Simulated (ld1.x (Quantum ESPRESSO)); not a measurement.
**Pseudopotential generation for ruthenium: ultrasoft, PBEsol**

Task: generate the file, and judge it by its errors in other configurations, its logarithmic derivatives, its ghosts and its cutoff.

Program: ld1.x (Quantum ESPRESSO) 7.5. Reference atom: PBEsol, scalar-relativistic, spherical and spin-unpolarised. All values are calculated.

## 1. Starting point

Typed settings, in words:

- element: ruthenium (Ru, Z = 44)
- type: ultrasoft
- frozen core: [Ar] 3d10
- valence charge: 16
- reference configuration: 4s2 4p6 4d7 5s0.5 5p0 (charge +0.5)
- partial waves: 4s (bound): rcut 1.30, rcutus 1.45 bohr; 5s (bound): rcut 1.30, rcutus 1.45 bohr; 4p (bound): rcut 1.50, rcutus 1.70 bohr; 5p (bound, empty): rcut 1.50, rcutus 1.70 bohr; 4d (bound): rcut 2.05, rcutus 2.40 bohr; 4d channel at 0.05 Ry: rcut 2.05, rcutus 2.40 bohr; 4f channel at 0.25 Ry: rcut 1.85, rcutus 2.25 bohr; 4f channel at 0.85 Ry: rcut 1.85, rcutus 2.25 bohr
- local potential: all-electron potential smoothed inside 1.20 bohr (lloc = -1)
- core correction: Bessel-smoothed model core, default radius (core density twice the valence density)
- augmentation charge: PSQ, inside the norm-conserving radii

An earlier all-electron run gives the scale for the radii.

All-electron outer shells of the reference configuration (PBEsol, scalar-relativistic, ld1.x):

```json
{"shell": "3p", "level (eV)": "-450.43", "outermost node (bohr)": "0.16", "outermost maximum (bohr)": "0.36"}
{"shell": "3d", "level (eV)": "-276.61", "outermost node (bohr)": "–", "outermost maximum (bohr)": "0.30"}
{"shell": "4s", "level (eV)": "-79.85", "outermost node (bohr)": "0.48", "outermost maximum (bohr)": "0.92"}
{"shell": "4p", "level (eV)": "-49.93", "outermost node (bohr)": "0.49", "outermost maximum (bohr)": "0.98"}
{"shell": "4d", "level (eV)": "-8.73", "outermost node (bohr)": "0.48", "outermost maximum (bohr)": "1.21"}
{"shell": "5s", "level (eV)": "-7.27", "outermost node (bohr)": "1.23", "outermost maximum (bohr)": "2.66"}
{"shell": "5p", "level (eV)": "-3.31", "outermost node (bohr)": "1.40", "outermost maximum (bohr)": "3.50"}
```

## 2. Generating the potential

File Ru.in:

```
 &input
   title='Ru', zed=44., rel=1, dft='PBESOL', iswitch=3,
   config='[Kr] 4d7 4f-2 5s0.5 5p0',
   nld=4, rlderiv=2.60, eminld=-8.0, emaxld=5.0, deld=0.04
 /
 &inputp
   pseudotype=3, tm=.true., lloc=-1, rcloc=1.20,
   nlcc=.true., new_core_ps=.true.,
   which_augfun='PSQ', rmatch_augfun_nc=.true.,
   file_pseudopw='Ru.UPF', file_wfcaegen='ae.wfc', file_wfcncgen='nc.wfc', file_beta='beta', file_chi='chi', file_wfcusgen='us.wfc'
 /
8
4S  1  0   2.00   0.00  1.30  1.45  0.0
5S  2  0   0.50   0.00  1.30  1.45  0.0
4P  2  1   6.00   0.00  1.50  1.70  0.0
5P  3  1   0.00   0.00  1.50  1.70  0.0
4D  3  2   7.00   0.00  2.05  2.40  0.0
4D  3  2   0.00   0.05  2.05  2.40  0.0
4F  4  3  -2.00   0.25  1.85  2.25  0.0
4F  4  3  -2.00   0.85  1.85  2.25  0.0
 &test
   configts(1)='4s2 4p6 4d7 5s0.5 5p0'
 /
```

Started as:

```sh
$ ld1.x < Ru.in > Ru.out
```

The output, Ru.out (without the banner and most projector matrices):

```text
     Program LD1 v.7.5
     --------------------------- All-electron run ----------------------------

     Ru
     scalar relativistic calculation

     atomic number is 44.00
     dft =PBESOL   lsd =0 sic =0 latt =0  beta=0.20 tr2=1.0E-14
     Exchange-correlation= PBESOL
                           (   1   4  10   8   0   0   0)
     mesh =1233 r(mesh) = 101.06970 a.u. xmin = -7.00 dx = 0.01250
     1 Ry =  13.60569312 eV, c = 137.03599908

     n l     nl                  e(Ry)          e(Ha)          e(eV)
     1 0     1S 1( 2.00)     -1611.6804      -805.8402    -21928.0294
     2 0     2S 1( 2.00)      -231.9591      -115.9796     -3155.9649
     2 1     2P 1( 6.00)      -207.8125      -103.9063     -2827.4337
     3 0     3S 1( 2.00)       -41.0396       -20.5198      -558.3722
     3 1     3P 1( 6.00)       -33.1060       -16.5530      -450.4300
     4 0     4S 1( 2.00)        -5.8686        -2.9343       -79.8467
     4 1     4P 1( 6.00)        -3.6698        -1.8349       -49.9306
     3 2     3D 1(10.00)       -20.3302       -10.1651      -276.6069
     4 2     4D 1( 7.00)        -0.6420        -0.3210        -8.7355
     5 0     5S 1( 0.50)        -0.5342        -0.2671        -7.2687
     5 1     5P 1( 0.00)        -0.2433        -0.1217        -3.3107

     final scf error:  6.4E-15 reached in  28 iterations

     Etot =   -9056.658789 Ry,   -4528.329395 Ha, -123222.120203 eV

     Ekin =    9364.771049 Ry,    4682.385524 Ha,  127414.201059 eV
     Encl =  -21841.697665 Ry,  -10920.848833 Ha, -297171.435716 eV
     Eh   =    3682.177043 Ry,    1841.088521 Ha,   50098.570866 eV
     Exc  =    -261.909216 Ry,    -130.954608 Ha,   -3563.456412 eV

     normalization and overlap integrals

     s(1S/1S) =  1.000000  <r> =   0.0334  <r2> =    0.0015  r(max) =   0.0216
     s(2S/2S) =  1.000000  <r> =   0.1457  <r2> =    0.0250  r(max) =   0.1229
     s(2P/2P) =  1.000000  <r> =   0.1270  <r2> =    0.0197  r(max) =   0.0981
     s(3S/3S) =  1.000000  <r> =   0.4030  <r2> =    0.1859  r(max) =   0.3600
     s(3P/3P) =  1.000000  <r> =   0.4033  <r2> =    0.1891  r(max) =   0.3555
     s(4S/4S) =  1.000000  <r> =   1.0190  <r2> =    1.1778  r(max) =   0.9193
     s(4P/4P) =  1.000000  <r> =   1.1290  <r2> =    1.4635  r(max) =   0.9785
     s(3D/3D) =  1.000000  <r> =   0.3843  <r2> =    0.1768  r(max) =   0.3022
     s(4D/4D) =  1.000000  <r> =   1.6717  <r2> =    3.4622  r(max) =   1.2102
     s(5S/5S) =  1.000000  <r> =   3.1792  <r2> =   11.5784  r(max) =   2.6600
     s(5P/5P) =  1.000000  <r> =   4.3837  <r2> =   22.3498  r(max) =   3.5019

     ------------------------ End of All-electron run ------------------------

     --------------------- Generating US pseudopotential ---------------------

      Generating local potential from pseudized AE potential:
      Matching radius rcloc =   1.2000

      Local pseudo, rcloc= 1.210 Estimated cut-off energy=    17.00 Ry

      Computing core charge for nlcc:

       r > 0.66 : true rho core
      Core charge pseudized with two Bessel functions
      Integrated core pseudo-charge :  16.36
      Wfc-us  4S rcutus= 1.442  Estimated cut-off energy=    25.49 Ry
      Wfc-us  5S rcutus= 1.442  Estimated cut-off energy=    48.66 Ry
      Wfc-us  4P rcutus= 1.717  Estimated cut-off energy=    28.66 Ry
      Wfc-us  5P rcutus= 1.717  Estimated cut-off energy=    52.30 Ry
      Wfc-us  4D rcutus= 2.377  Estimated cut-off energy=    20.79 Ry
      Wfc-us  4D rcutus= 2.377  Estimated cut-off energy=    32.05 Ry
      Wfc-us  4F rcutus= 2.261  Estimated cut-off energy=    27.76 Ry
      Wfc-us  4F rcutus= 2.261  Estimated cut-off energy=    28.38 Ry

     Q pseudized with Bessel functions
     Expected ecutrho=     248.8659 due to l1=  0   l2=  3

     ------------------- End of pseudopotential generation -------------------

     [... the all-electron block is printed once more ...]


     Computing logarithmic derivative in   2.61060
     Computing logarithmic derivative in   2.61060
     Computing the partial wave expansion
     R is outside the sphere for l=    0 j= 0.00
     R is outside the sphere for l=    0 j= 0.00
     R is outside the sphere for l=    1 j= 0.00
     R is outside the sphere for l=    1 j= 0.00
     R is outside the sphere for l=    2 j= 0.00
     R is outside the sphere for l=    2 j= 0.00
     R is outside the sphere for l=    3 j= 0.00
     R is outside the sphere for l=    3 j= 0.00

     ---------------------- Testing the pseudopotential ----------------------

     Ru
     scalar relativistic calculation

     atomic number is 44.00   valence charge is 16.00
     dft =PBESOL   lsd =0 sic =0 latt =0  beta=0.20 tr2=1.0E-14
     mesh =1233 r(mesh) = 101.06970 xmin = -7.00 dx = 0.01250

     n l     nl             e AE (Ry)        e PS (Ry)    De AE-PS (Ry)
     1 0     4S   1( 2.00)       -5.86863       -5.86861       -0.00001
     2 1     4P   1( 6.00)       -3.66983       -3.66983       -0.00001
     3 2     4D   1( 7.00)       -0.64205       -0.64204       -0.00001
     2 0     5S   1( 0.50)       -0.53424       -0.53423       -0.00001
     3 1     5P   1( 0.00)       -0.24333       -0.24333       -0.00000

     eps = 2.5E-16  iter =  6

     Etot =   -9056.658789 Ry,   -4528.329395 Ha, -123222.120203 eV
     Etotps =  -259.290874 Ry,    -129.645437 Ha,   -3527.832058 eV

     Ekin =      48.774499 Ry,      24.387249 Ha,     663.610864 eV
     Encl =    -422.077952 Ry,    -211.038976 Ha,   -5742.663088 eV
     Ehrt =     157.726460 Ry,      78.863230 Ha,    2145.977806 eV
     Ecxc =     -91.775544 Ry,     -45.887772 Ha,   -1248.669882 eV
     (Ecc =     -68.149964 Ry,     -34.074982 Ha,    -927.227501 eV)
     Epseu=      48.061663 Ry,      24.030832 Ha,     653.912242 eV

     ---------------------- End of pseudopotential test ----------------------
```

Wall time 2.5 s (1 thread of Neoverse-V1, shared host). (Generation and the later configuration tests together.)

Partial waves on a coarse radial grid (AE all-electron, PS pseudo):

| r (bohr) | 4s AE | 4s PS |
| --- | --- | --- |
| 0.120 | 0.3546 | 0.3846 |
| 0.240 | -0.4870 | 0.7365 |
| 0.360 | -0.5431 | 1.0278 |
| 0.480 | -0.0030 | 1.2383 |
| 0.600 | 0.5716 | 1.3587 |
| 0.720 | 0.9556 | 1.3906 |
| 0.840 | 1.1302 | 1.3459 |
| 0.960 | 1.1469 | 1.2432 |
| 1.080 | 1.0676 | 1.1048 |
| 1.200 | 0.9410 | 0.9518 |
| 1.320 | 0.7996 | 0.8010 |
| 1.440 | 0.6623 | 0.6623 |
| 1.560 | 0.5385 | 0.5385 |
| 1.680 | 0.4317 | 0.4317 |
| 1.800 | 0.3426 | 0.3426 |
| 1.920 | 0.2696 | 0.2696 |
| 2.040 | 0.2108 | 0.2108 |
| 2.160 | 0.1640 | 0.1640 |
| 2.280 | 0.1270 | 0.1270 |
| 2.400 | 0.0981 | 0.0981 |
| 2.520 | 0.0755 | 0.0755 |
| 2.640 | 0.0580 | 0.0580 |
| 2.760 | 0.0444 | 0.0444 |
| 2.880 | 0.0340 | 0.0340 |
| 3.000 | 0.0259 | 0.0259 |
| 3.120 | 0.0198 | 0.0198 |

[end of part 1 of 2]
